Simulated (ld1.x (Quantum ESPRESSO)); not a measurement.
# Changing the settings of a PAW potential for Eu

Aim: generate and test one potential in full, then change one design choice at a time and see what happens to hardness, ghosts and transferability.

The numbers are computed with ld1.x (Quantum ESPRESSO) 7.5 (LDA (PZ), scalar-relativistic, spin-unpolarised reference atom).

1 further run of the same task is left out (it didn't finish).

## Step 1: Settings

The settings as typed:

```
element                 : europium (Eu, Z = 63)
type                    : PAW
frozen core             : [Kr] 4d10
valence charge          : 17
reference configuration : 4f7 5s2 5p6 5d0 6s1 6p0 (charge +1)
partial waves           : 5s (bound): rcut 1.75, rcutus 2.05 bohr; 6s (bound): rcut 1.75, rcutus 2.05 bohr; 5p (bound): rcut 2.60, rcutus 2.75 bohr; 6p (bound, empty): rcut 2.60, rcutus 2.75 bohr; 5d (bound, empty): rcut 3.05, rcutus 3.60 bohr; 5d channel at 0.35 Ry: rcut 3.05, rcutus 3.60 bohr; 4f (bound): rcut 1.00, rcutus 1.20 bohr; 4f channel at -0.35 Ry: rcut 1.00, rcutus 1.20 bohr
local potential         : all-electron potential smoothed inside 1.50 bohr (lloc = -1)
core correction         : Bessel-smoothed model core inside 0.95 bohr
augmentation charge     : BESSEL, radius 0.80 bohr
```

The outer shells as boxes (Hund's rule for the drawing; the calculation is spin-unpolarised):

```
[Kr] core
4d [↑↓][↑↓][↑↓][↑↓][↑↓]
4f [↑ ][↑ ][↑ ][↑ ][↑ ][↑ ][↑ ]
5s [↑↓]
5p [↑↓][↑↓][↑↓]
5d [  ][  ][  ][  ][  ]
6s [↑ ]
6p [  ][  ][  ]
```

## Step 2: The first potential

Input file Eu.in:

```
 &input
   title='Eu', zed=63., rel=1, dft='PZ', iswitch=3,
   config='[Xe] 4f7 5d0 6s1 6p0',
   nld=4, rlderiv=3.90, eminld=-6.0, emaxld=5.0, deld=0.02
 /
 &inputp
   pseudotype=3, lpaw=.true., tm=.true., lloc=-1, rcloc=1.50,
   nlcc=.true., new_core_ps=.true., rcore=0.95,
   which_augfun='BESSEL', rmatch_augfun=0.80,
   file_pseudopw='Eu.UPF', file_wfcaegen='ae.wfc', file_wfcncgen='nc.wfc', file_beta='beta', file_chi='chi', file_wfcusgen='us.wfc'
 /
8
5S  1  0   2.00   0.00  1.75  2.05  0.0
6S  2  0   1.00   0.00  1.75  2.05  0.0
5P  2  1   6.00   0.00  2.60  2.75  0.0
6P  3  1   0.00   0.00  2.60  2.75  0.0
5D  3  2   0.00   0.00  3.05  3.60  0.0
5D  3  2   0.00   0.35  3.05  3.60  0.0
4F  4  3   7.00   0.00  1.00  1.20  0.0
4F  4  3   0.00  -0.35  1.00  1.20  0.0
 &test
   configts(1)='4f7 5s2 5p6 5d0 6s1 6p0'
 /
```

The run is started by

```sh
ld1.x < Eu.in > Eu.out
```

The output, Eu.out (without the banner and most projector matrices):

```text
     Program LD1 v.7.5
     --------------------------- All-electron run ----------------------------

     Eu
     scalar relativistic calculation

     atomic number is 63.00
     dft =PZ   lsd =0 sic =0 latt =0  beta=0.20 tr2=1.0E-14
     Exchange-correlation= PZ
                           (   1   1   0   0   0   0   0)
     mesh =1261 r(mesh) = 100.16965 a.u. xmin = -7.00 dx = 0.01250
     1 Ry =  13.60569312 eV, c = 137.03599908

     n l     nl                  e(Ry)          e(Ha)          e(eV)
     1 0     1S 1( 2.00)     -3552.2945     -1776.1472    -48331.4287
     2 0     2S 1( 2.00)      -583.7962      -291.8981     -7942.9519
     2 1     2P 1( 6.00)      -520.4165      -260.2082     -7080.6268
     3 0     3S 1( 2.00)      -128.7837       -64.3919     -1752.1919
     3 1     3P 1( 6.00)      -109.0600       -54.5300     -1483.8364
     4 0     4S 1( 2.00)       -25.8959       -12.9480      -352.3321
     4 1     4P 1( 6.00)       -19.4041        -9.7021      -264.0065
     3 2     3D 1(10.00)       -82.6333       -41.3167     -1124.2839
     5 0     5S 1( 2.00)        -3.7571        -1.8786       -51.1184
     5 1     5P 1( 6.00)        -2.2180        -1.1090       -30.1776
     4 2     4D 1(10.00)       -10.3598        -5.1799      -140.9520
     4 3     4F 1( 7.00)        -0.6748        -0.3374        -9.1812
     5 2     5D 1( 0.00)        -0.5420        -0.2710        -7.3745
     6 0     6S 1( 1.00)        -0.6462        -0.3231        -8.7923
     6 1     6P 1( 0.00)        -0.4029        -0.2015        -5.4823

     final scf error:  2.6E-16 reached in  35 iterations

     Etot =  -21672.907561 Ry,  -10836.453780 Ha, -294874.929358 eV

     Ekin =   23215.124046 Ry,   11607.562023 Ha,  315857.853588 eV
     Encl =  -52814.382136 Ry,  -26407.191068 Ha, -718576.275829 eV
     Eh   =    8395.251892 Ry,    4197.625946 Ha,  114223.220928 eV
     Exc  =    -468.901363 Ry,    -234.450681 Ha,   -6379.728045 eV

     normalization and overlap integrals

     s(1S/1S) =  1.000000  <r> =   0.0223  <r2> =    0.0007  r(max) =   0.0142
     s(2S/2S) =  1.000000  <r> =   0.0952  <r2> =    0.0107  r(max) =   0.0806
     s(2P/2P) =  1.000000  <r> =   0.0839  <r2> =    0.0086  r(max) =   0.0652
     s(3S/3S) =  1.000000  <r> =   0.2498  <r2> =    0.0713  r(max) =   0.2304
     s(3P/3P) =  1.000000  <r> =   0.2482  <r2> =    0.0714  r(max) =   0.2247
     s(4S/4S) =  1.000000  <r> =   0.5663  <r2> =    0.3621  r(max) =   0.5256
     s(4P/4P) =  1.000000  <r> =   0.5998  <r2> =    0.4093  r(max) =   0.5526
     s(3D/3D) =  1.000000  <r> =   0.2260  <r2> =    0.0601  r(max) =   0.1839
     s(5S/5S) =  1.000000  <r> =   1.3792  <r2> =    2.1427  r(max) =   1.2298
     s(5P/5P) =  1.000000  <r> =   1.6272  <r2> =    3.0143  r(max) =   1.3936
     s(4D/4D) =  1.000000  <r> =   0.6546  <r2> =    0.4976  r(max) =   0.5737
     s(4F/4F) =  1.000000  <r> =   0.9664  <r2> =    1.2895  r(max) =   0.5882
     s(5D/5D) =  1.000000  <r> =   2.8046  <r2> =    9.4119  r(max) =   2.1051
     s(6S/6S) =  1.000000  <r> =   3.8088  <r2> =   16.2921  r(max) =   3.3430
     s(6P/6P) =  1.000000  <r> =   4.8481  <r2> =   26.4102  r(max) =   4.2925

     ------------------------ End of All-electron run ------------------------

     --------------------- Generating PAW atomic setup --------------------

      Generating local potential from pseudized AE potential:
      Matching radius rcloc =   1.5000

      Local pseudo, rcloc= 1.502 Estimated cut-off energy=    10.86 Ry

      Computing core charge for nlcc:

       r > 0.96 : true rho core
      Core charge pseudized with two Bessel functions
      Integrated core pseudo-charge :  22.10
      Wfc-us  5S rcutus= 2.028  Estimated cut-off energy=    13.08 Ry
      Wfc-us  6S rcutus= 2.028  Estimated cut-off energy=    25.67 Ry
      Wfc-us  5P rcutus= 2.737  Estimated cut-off energy=    11.51 Ry
      Wfc-us  6P rcutus= 2.737  Estimated cut-off energy=    21.60 Ry
      Wfc-us  5D rcutus= 3.603  Estimated cut-off energy=     8.97 Ry
      Wfc-us  5D rcutus= 3.603  Estimated cut-off energy=    16.41 Ry
      Wfc-us  4F rcutus= 1.199  Estimated cut-off energy=   109.41 Ry
      Wfc-us  4F rcutus= 1.199  Estimated cut-off energy=   111.71 Ry

     Required augmentation: BESSEL   radius:    0.800000
     Suggested rho cutoff for augmentation: 239.15 Ry

     Estimated PAW energy = -626.766458 Ryd

     The PAW screened D coefficients
    12.90522     5.33313     0.00000     0.00000     0.00000     0.00000
     0.00000     0.00000
     5.33313     2.20513     0.00000     0.00000     0.00000     0.00000
     0.00000     0.00000
     0.00000     0.00000     0.48187     1.72189     0.00000     0.00000
     0.00000     0.00000
     0.00000     0.00000     1.72189     1.55279     0.00000     0.00000
     0.00000     0.00000
     0.00000     0.00000     0.00000     0.00000    -0.12255     0.32878
     0.00000     0.00000
     0.00000     0.00000     0.00000     0.00000     0.32878     0.34437
     0.00000     0.00000
     0.00000     0.00000     0.00000     0.00000     0.00000     0.00000
    -3.83042    -2.18357
     0.00000     0.00000     0.00000     0.00000     0.00000     0.00000
    -2.18357    -1.24318

     The PAW descreened D coefficients (US)
    -5.62421    -2.49066     0.00000     0.00000     0.00000     0.00000
     0.00000     0.00000
    -2.49066    -1.16318     0.00000     0.00000     0.00000     0.00000
     0.00000     0.00000
     0.00000     0.00000     7.45632    -4.21098     0.00000     0.00000
     0.00000     0.00000
     0.00000     0.00000    -4.21098    -5.83439     0.00000     0.00000
     0.00000     0.00000
     0.00000     0.00000     0.00000     0.00000     7.45240    -2.40945
     0.00000     0.00000
     0.00000     0.00000     0.00000     0.00000    -2.40945   -12.71277
     0.00000     0.00000
     0.00000     0.00000     0.00000     0.00000     0.00000     0.00000
     6.39516     3.87832
     0.00000     0.00000     0.00000     0.00000     0.00000     0.00000
     3.87832     2.35169

     ------------------- End of pseudopotential generation -------------------

     [... the all-electron block is printed once more ...]


     Computing logarithmic derivative in   3.90843
     Computing logarithmic derivative in   3.90843
     Computing the partial wave expansion
     R is outside the sphere for l=    0 j= 0.00
     R is outside the sphere for l=    0 j= 0.00
     R is outside the sphere for l=    1 j= 0.00
     R is outside the sphere for l=    1 j= 0.00
     R is outside the sphere for l=    2 j= 0.00
     R is outside the sphere for l=    2 j= 0.00
     R is outside the sphere for l=    3 j= 0.00
     R is outside the sphere for l=    3 j= 0.00

     ---------------------- Testing the pseudopotential ----------------------

     Eu
     scalar relativistic calculation

     atomic number is 63.00   valence charge is 17.00
     dft = SLA  PZ   NOGX NOGC   lsd =0 sic =0 latt =0  beta=0.20 tr2=1.0E-14
     mesh =1261 r(mesh) = 100.16965 xmin = -7.00 dx = 0.01250

     n l     nl             e AE (Ry)        e PS (Ry)    De AE-PS (Ry)
     4 3     4F   1( 7.00)       -0.67481       -0.67492        0.00011
     1 0     5S   1( 2.00)       -3.75713       -3.75718        0.00005
     2 1     5P   1( 6.00)       -2.21801       -2.21807        0.00005
     3 2     5D   1( 0.00)       -0.54202       -0.54210        0.00008
     2 0     6S   1( 1.00)       -0.64622       -0.64622        0.00000
     3 1     6P   1( 0.00)       -0.40294       -0.40293       -0.00001

     eps = 4.1E-15  iter = 15

     Etot =  -21672.907561 Ry,  -10836.453780 Ha, -294874.929358 eV
     Etotps =  -626.766440 Ry,    -313.383220 Ha,   -8527.591842 eV

     Ekin =     371.214983 Ry,     185.607491 Ha,    5050.637139 eV
     Encl =    -699.020371 Ry,    -349.510186 Ha,   -9510.656656 eV
     Ehrt =     169.939919 Ry,      84.969960 Ha,    2312.150388 eV
     Ecxc =    -468.900971 Ry,    -234.450485 Ha,   -6379.722712 eV
     (Ecc =     -70.312768 Ry,     -35.156384 Ha,    -956.653943 eV)

     ---------------------- End of pseudopotential test ----------------------
```

It took 1.8 s on 1 thread, shared host. (Generation and the later configuration tests together.)

All-electron and pseudo partial waves u(r) = r·R(r), from the program's wave files:

| r (bohr) | 5d AE | 5d PS | 4f AE | 4f PS |
| --- | --- | --- | --- | --- |
| 0.180 | 0.1433 | 0.0009 | 0.2802 | 0.0094 |
| 0.360 | -0.1678 | 0.0070 | 0.8119 | 0.1184 |
| 0.540 | -0.2475 | 0.0228 | 1.0186 | 0.4002 |
| 0.720 | -0.1058 | 0.0513 | 0.9918 | 0.7115 |
| 0.900 | 0.0931 | 0.0936 | 0.8810 | 0.8322 |
| 1.080 | 0.2722 | 0.1489 | 0.7549 | 0.7551 |
| 1.260 | 0.4102 | 0.2143 | 0.6381 | 0.6381 |
| 1.440 | 0.5072 | 0.2856 | 0.5372 | 0.5372 |
| 1.620 | 0.5701 | 0.3573 | 0.4525 | 0.4525 |
| 1.800 | 0.6063 | 0.4242 | 0.3823 | 0.3823 |
| 1.980 | 0.6226 | 0.4812 | 0.3241 | 0.3241 |
| 2.160 | 0.6243 | 0.5247 | 0.2759 | 0.2759 |
| 2.340 | 0.6155 | 0.5525 | 0.2358 | 0.2358 |
| 2.520 | 0.5992 | 0.5645 | 0.2023 | 0.2023 |
| 2.700 | 0.5778 | 0.5620 | 0.1741 | 0.1741 |
| 2.880 | 0.5530 | 0.5478 | 0.1504 | 0.1504 |
| 3.060 | 0.5261 | 0.5253 | 0.1302 | 0.1302 |
| 3.240 | 0.4980 | 0.4982 | 0.1131 | 0.1131 |
| 3.420 | 0.4694 | 0.4695 | 0.0984 | 0.0984 |
| 3.600 | 0.4408 | 0.4408 | 0.0858 | 0.0858 |
| 3.780 | 0.4125 | 0.4125 | 0.0749 | 0.0749 |
| 3.960 | 0.3849 | 0.3849 | 0.0655 | 0.0655 |
| 4.140 | 0.3581 | 0.3581 | 0.0574 | 0.0574 |
| 4.320 | 0.3324 | 0.3324 | 0.0503 | 0.0503 |
| 4.500 | 0.3076 | 0.3076 | 0.0441 | 0.0441 |
| 4.680 | 0.2841 | 0.2841 | 0.0386 | 0.0386 |

## Step 3: Testing the new file in other configurations

Input file Eu.test.in:

```
 &input
   title='Eu', zed=63., rel=1, dft='PZ', iswitch=2,
   config='[Xe] 4f7 5d0 6s1 6p0'
 /
 &test
   file_pseudo='Eu.UPF', nconf=10,
   configts(1)='4f7 5s2 5p6 5d0 6s1 6p0',
   configts(2)='4f7 5s2 5p6 5d0 6s2 6p0',
   configts(3)='4f7 5s2 5p6 5d0 6s0 6p0',
   configts(4)='4f6 5s2 5p6 5d0 6s0 6p0',
   configts(5)='4f7 5s2 5p6 5d1 6s1 6p0',
   configts(6)='4f6 5s2 5p6 5d0 6s2 6p0',
   configts(7)='4f7 5s2 5p6 5d0 6s0 6p1',
   configts(8)='4f7 5s2 5p6 5d0 6s1.5 6p0',
   configts(9)='4f7 5s2 5p6 5d0 6s1 6p0', lsdts(9)=1,
   configts(10)='4f7 5s2 5p6 5d0 6s2 6p0', lsdts(10)=1
 /
```

The run is started by

```sh
ld1.x < Eu.test.in > Eu.test.out
```

Eu.test.out, the pseudopotential blocks, each with the warnings that came before it:

```text
     ---------------------- Testing the pseudopotential ----------------------

     Eu
     scalar relativistic calculation

     atomic number is 63.00   valence charge is 17.00
     dft =SLA  PZ   NOGX NOGC   lsd =0 sic =0 latt =0  beta=0.20 tr2=1.0E-14
     mesh =1261 r(mesh) = 100.16965 xmin = -7.00 dx = 0.01250

     n l     nl             e AE (Ry)        e PS (Ry)    De AE-PS (Ry)
     4 3     4F   1( 7.00)       -0.67481       -0.67492        0.00011
     1 0     5S   1( 2.00)       -3.75713       -3.75718        0.00005
     2 1     5P   1( 6.00)       -2.21801       -2.21807        0.00005
     3 2     5D   1( 0.00)       -0.54202       -0.54210        0.00008
     2 0     6S   1( 1.00)       -0.64622       -0.64622        0.00000
     3 1     6P   1( 0.00)       -0.40294       -0.40293       -0.00001

     eps = 4.0E-15  iter = 15

     Etot =  -21672.907560 Ry,  -10836.453780 Ha, -294874.929344 eV
     Etotps =  -626.766440 Ry,    -313.383220 Ha,   -8527.591842 eV

     Ekin =     371.214982 Ry,     185.607491 Ha,    5050.637135 eV
     Encl =    -699.020371 Ry,    -349.510185 Ha,   -9510.656652 eV
     Ehrt =     169.939919 Ry,      84.969960 Ha,    2312.150387 eV
     Ecxc =    -468.900971 Ry,    -234.450485 Ha,   -6379.722712 eV
     (Ecc =     -70.312768 Ry,     -35.156384 Ha,    -956.653943 eV)

     ---------------------- End of pseudopotential test ----------------------

     Warning: n=3, l=2 expected 0 nodes, found 1
     ---------------------- Testing the pseudopotential ----------------------

     Eu
     scalar relativistic calculation

     atomic number is 63.00   valence charge is 17.00
     dft =SLA  PZ   NOGX NOGC   lsd =0 sic =0 latt =0  beta=0.20 tr2=1.0E-14
     mesh =1261 r(mesh) = 100.16965 xmin = -7.00 dx = 0.01250

     n l     nl             e AE (Ry)        e PS (Ry)    De AE-PS (Ry)
     4 3     4F   1( 7.00)       -0.21424       -0.22026        0.00601  !
     1 0     5S   1( 2.00)       -3.29180       -3.29309        0.00129
     2 1     5P   1( 6.00)       -1.75442       -1.75703        0.00262
     3 2     5D   1( 0.00)       -0.12609       -0.12609        0.00000
     2 0     6S   1( 2.00)       -0.27704       -0.27696       -0.00008
     3 1     6P   1( 0.00)       -0.09152       -0.09126       -0.00026

     eps = 2.4E-15  iter = 21

     Etot =  -21673.365218 Ry,  -10836.682609 Ha, -294881.156096 eV
     Etotps =  -627.224270 Ry,    -313.612135 Ha,   -8533.820942 eV
     dEtot_ae =      -0.457658 Ry
     dEtot_ps =      -0.457830 Ry,   Delta E=       0.000173 Ry

     Ekin =     370.927881 Ry,     185.463941 Ha,    5046.730924 eV
     Encl =    -706.440739 Ry,    -353.220369 Ha,   -9611.615900 eV
     Ehrt =     177.459671 Ry,      88.729836 Ha,    2414.461830 eV
     Ecxc =    -469.171084 Ry,    -234.585542 Ha,   -6383.397796 eV
     (Ecc =     -70.312768 Ry,     -35.156384 Ha,    -956.653943 eV)

     ---------------------- End of pseudopotential test ----------------------

     ---------------------- Testing the pseudopotential ----------------------

     Eu
     scalar relativistic calculation

     atomic number is 63.00   valence charge is 17.00
     dft =SLA  PZ   NOGX NOGC   lsd =0 sic =0 latt =0  beta=0.20 tr2=1.0E-14
     mesh =1261 r(mesh) = 100.16965 xmin = -7.00 dx = 0.01250

     n l     nl             e AE (Ry)        e PS (Ry)    De AE-PS (Ry)
     4 3     4F   1( 7.00)       -1.20853       -1.19856       -0.00998  !
     1 0     5S   1( 2.00)       -4.29720       -4.29357       -0.00362
     2 1     5P   1( 6.00)       -2.75356       -2.74899       -0.00456
     3 2     5D   1( 0.00)       -1.01330       -1.02075        0.00745  !
     2 0     6S   1( 0.00)       -1.02729       -1.02726       -0.00003
     3 1     6P   1( 0.00)       -0.71718       -0.71963        0.00245

     eps = 2.0E-15  iter = 23

     Etot =  -21672.066653 Ry,  -10836.033327 Ha, -294863.488226 eV
     Etotps =  -625.925204 Ry,    -312.962602 Ha,   -8516.146241 eV
     dEtot_ae =       0.840907 Ry
     dEtot_ps =       0.841236 Ry,   Delta E=      -0.000330 Ry

     Ekin =     371.478563 Ry,     185.739281 Ha,    5054.223327 eV
     Encl =    -690.490014 Ry,    -345.245007 Ha,   -9394.595235 eV
     Ehrt =     161.725148 Ry,      80.862574 Ha,    2200.382739 eV
     Ecxc =    -468.638901 Ry,    -234.319450 Ha,   -6376.157072 eV
     (Ecc =     -70.312768 Ry,     -35.156384 Ha,    -956.653943 eV)

     ---------------------- End of pseudopotential test ----------------------
```

7 tests gave no usable energy difference (4f6 5s2 5p6 5d0 6s0 6p0; 4f7 5s2 5p6 5d1 6s1 6p0; 4f6 5s2 5p6 5d0 6s2 6p0; 4f7 5s2 5p6 5d0 6s0 6p1; others); the test run stopped with "negative rho".

The tests as a table, with energies relative to 4f7 5s2 5p6 5d0 6s1 6p0. A star marks tests that logged a warning.

| valence configuration | charge | ΔE all-electron (eV) | error AE − PS (meV) |
| --- | --- | --- | --- |
| 4f7 5s2 5p6 5d0 6s2 6p0 * | 0 | -6.227 | +2.4 |
| 4f7 5s2 5p6 5d0 6s0 6p0 | +2 | 11.441 | -4.5 |

## Step 4: Does it scatter like the atom?

Taken from the files of the generation run. The phase is arctan(r·u′/u) with u = r·R, unwrapped, with energies in Ry. A pole is an energy at which the radial function vanishes at the test radius. The pseudo phase is shifted by a multiple of π to meet the all-electron one at the reference energy. Levels narrower than the energy grid can be missing from the poles. n/a: a narrow level or a reset projector energy made the automatic matching unsafe. Left out: p, d, where the overlap operator is not positive , so their phases aren't trusted. The last column is the largest difference on the grid between −1 and +1 Ry.

```tsv
channel	radius (bohr)	reference (Ry)	poles AE	poles PS	window around the reference with phases within 0.05 rad (Ry)	largest difference near zero (rad)
s	3.91	-0.65	0.19, 4.27	0.19, 3.63, 4.72	n/a	n/a
f	3.91	-0.67	-0.66, 1.51, 4.72	-0.66, 1.51, 4.72	the whole range	0.001
```

Phases (rad) along the scan:

```csv
E (Ry),s AE,s PS,f AE,f PS
-6.00,1.457,1.457,1.466,1.466
-5.48,1.451,1.451,1.461,1.461
-4.96,1.443,1.443,1.456,1.456
-4.44,1.433,1.433,1.449,1.449
-3.92,1.418,1.418,1.441,1.441
-3.40,-1.732,-1.732,1.432,1.432
-2.88,-1.754,-1.754,1.420,1.420
-2.36,-1.786,-1.786,1.404,1.404
-1.84,-1.843,-1.843,1.382,1.382
-1.32,-1.984,-1.985,1.349,1.349
-0.80,-2.923,-2.923,1.269,1.269
-0.28,-4.510,-4.510,-1.945,-1.945
0.24,-4.724,-4.724,-2.441,-2.441
0.76,-4.833,-4.834,-4.273,-4.273
1.28,-4.973,-4.981,-4.645,-4.645
1.80,-5.494,-5.588,-4.782,-4.782
2.32,-7.331,-7.412,-4.938,-4.940
2.84,-7.671,-7.704,-5.769,-5.786
3.36,-7.771,-7.806,-7.548,-7.551
3.88,-7.824,-7.961,-7.747,-7.748
4.40,-7.863,-10.954,-7.822,-7.822
4.92,-7.898,-11.013,-7.872,-7.872
```

## Step 5: Cutoff and ghost test in a Bessel basis

A separate test, outside the generator: the pseudo-atom's Hamiltonian at the reference potential is diagonalised in spherical Bessel functions j_l(qr) that vanish at 20 bohr, with q² up to the cutoff.

No cutoffs are read. The overlap operator is not positive in p, d (lowest eigenvalue -2.299), so the test is not defined there. The ghost test is not conclusive.

(Part 1 of 2 ends here.)
